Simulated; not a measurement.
# Cn in [Rn] 5f14 6d10 7s2: an all-electron calculation

Wanted: eigenvalues, radial structure and energy terms of neutral copernicium.

The numbers are computed with a radial shooting solver on a logarithmic mesh, Libxc functionals (scalar-relativistic Kohn-Sham, RPBE, spin-polarised, spherical densities, finite nucleus), except any that are marked as measured or tabulated.

### Step 1. What is computed

| Quantity | Value |
| --- | --- |
| element | copernicium (Z = 112) |
| charge | 0 |
| electrons | 112 |
| configuration | [Rn] 5f14 6d10 7s2 |
| nuclear rms radius | 6.0716 fm |

Outer shells as boxes (Hund's rule):

Cn
```
[Rn] core
5f [↑↓][↑↓][↑↓][↑↓][↑↓][↑↓][↑↓]
6d [↑↓][↑↓][↑↓][↑↓][↑↓]
7s [↑↓]
```

In the logs a row gives level, spin channel, occupation and eigenvalue; Etot, Ekin, Encl (electron-nucleus), Eh (Hartree) and Exc are energies, all in hartree; err is the last residual, it the number of iterations.

### Step 2. The run

The run's settings:

```text
Z 112
configuration [Rn] 5f14 6d10 7s2 7p0 6f0 7d0
relativity scalar-relativistic
functional rpbe,pbe
spin polarised
nucleus finite rms 6.0716 fm
c 137.035999084
```

The log of the run:

```text
1s      1   1.0000       -7061.45369922
2s      1   1.0000       -1437.29949758
2p      1   3.0000       -1079.94586472
3s      1   1.0000        -384.94369438
3p      1   3.0000        -289.60960796
3d      1   5.0000        -231.68121728
4s      1   1.0000        -109.69779925
4p      1   3.0000         -78.85369914
4d      1   5.0000         -56.81326269
4f      1   7.0000         -36.34998137
5s      1   1.0000         -28.25099698
5p      1   3.0000         -18.00193880
5d      1   5.0000          -9.98903975
5f      1   7.0000          -2.66363494
6s      1   1.0000          -4.97938882
6p      1   3.0000          -2.24366093
6d      1   5.0000          -0.29494694
7s      1   1.0000          -0.33730660
7p      1   0.0000          -0.03159739
6f      1   0.0000           0.00026815
7d      1   0.0000           0.00018081
1s      2   1.0000       -7061.45369922
2s      2   1.0000       -1437.29949758
2p      2   3.0000       -1079.94586472
3s      2   1.0000        -384.94369438
3p      2   3.0000        -289.60960796
3d      2   5.0000        -231.68121728
4s      2   1.0000        -109.69779925
4p      2   3.0000         -78.85369914
4d      2   5.0000         -56.81326269
4f      2   7.0000         -36.34998137
5s      2   1.0000         -28.25099698
5p      2   3.0000         -18.00193880
5d      2   5.0000          -9.98903975
5f      2   7.0000          -2.66363494
6s      2   1.0000          -4.97938882
6p      2   3.0000          -2.24366093
6d      2   5.0000          -0.29494694
7s      2   1.0000          -0.33730660
7p      2   0.0000          -0.03159739
6f      2   0.0000           0.00026815
7d      2   0.0000           0.00018081
Etot -46910.38743602156
Ekin 62076.17566061656
Encl -125022.84953904906
Eh 16720.340062690415
Exc -684.0536202794844
err 1.4345963533453881e-09
it 15
```

### Step 3. Radial structure

Radial moments (bohr):

```
level  occupation  energy (eV)       <r>  outermost maximum (interpolated)  90 % within  nodes
   1s           2      -192152  0.009809                           0.00527       0.0187      0
   2s           2       -39111   0.04119                            0.0343       0.0652      1
   2p           6       -29387   0.04156                            0.0318       0.0684      0
   3s           2     -10474.9    0.1076                            0.0993        0.159      2
   3p           6      -7880.7    0.1173                             0.108        0.176      1
   3d          10      -6304.4    0.1083                            0.0895        0.167      0
   4s           2      -2985.0    0.2295                             0.220        0.328      3
   4p           6      -2145.7    0.2577                             0.247        0.371      2
   4d          10      -1546.0    0.2662                             0.250        0.392      1
   4f          14      -989.13    0.2527                             0.210        0.384      0
   5s           2      -768.75    0.4532                             0.439        0.637      4
   5p           6      -489.86    0.5246                             0.503        0.742      3
   5d          10      -271.82    0.5920                             0.554        0.852      2
   6s           2      -135.50    0.9273                             0.871         1.30      5
   5f          14      -72.481    0.7093                             0.613         1.07      1
   6p           6      -61.053     1.167                              1.06         1.66      4
   7s           2       -9.179     2.461                              2.07         3.64      6
   6d          10       -8.026     1.751                              1.39         2.68      3
```

Radial density 4πr²ρ:

```
r (bohr)  4πr²ρ (e/bohr)
0.000521           34.84
0.000835           57.19
 0.00133           88.30
 0.00211           126.6
 0.00339           162.9
 0.00538           177.3
 0.00856           160.4
  0.0137           149.8
  0.0218           202.1
  0.0347           230.9
  0.0557           185.4
  0.0885           233.9
   0.141           164.1
   0.226           180.1
   0.359           78.93
   0.571           70.78
   0.916           30.13
    1.46           13.30
    2.32           4.100
    3.71          0.5505
```

Radial Coulomb (F) and exchange (G) integrals, eV:

```
integral  shells   value
      F0  6d, 6d  14.117
      F2  6d, 6d   7.373
      F4  6d, 6d   4.896
      F0  6d, 7s  11.354
      G2  6d, 7s   3.993
      F0  6d, 6p  16.499
      F2  6d, 6p   7.922
      G1  6d, 6p   8.788
      G3  6d, 6p   5.524
      F0  6d, 5f  17.937
```

X-ray form factor f at sin θ/λ (1/Å): 0.05: 110.60, 0.15: 101.76, 0.25: 90.73, 0.4: 76.56, 0.6: 62.48, 1: 44.58, 1.5: 32.60.

### Step 4. Results

| quantity | value |
| --- | --- |
| total energy | -46910.3874 hartree |
| exchange-correlation share of it | 1.46 % |
| −T/E | 1.3233 |
| highest occupied level | 6d, -8.026 eV |
| most extended occupied level | 7s up, <r> = 2.46 bohr |
| radius at density 0.001 e/bohr³ | 4.30 bohr |
| maxima of the radial density | 5 |

The radial density shows 5 maxima for 7 occupied principal shells; where shells overlap, one shows as a shoulder or not at all. −T/E is 1.323: with relativity the kinetic term as defined here no longer equals −E. 

Run time: the run behind this needed 0.3 s of wall time on one thread (processor not recorded).
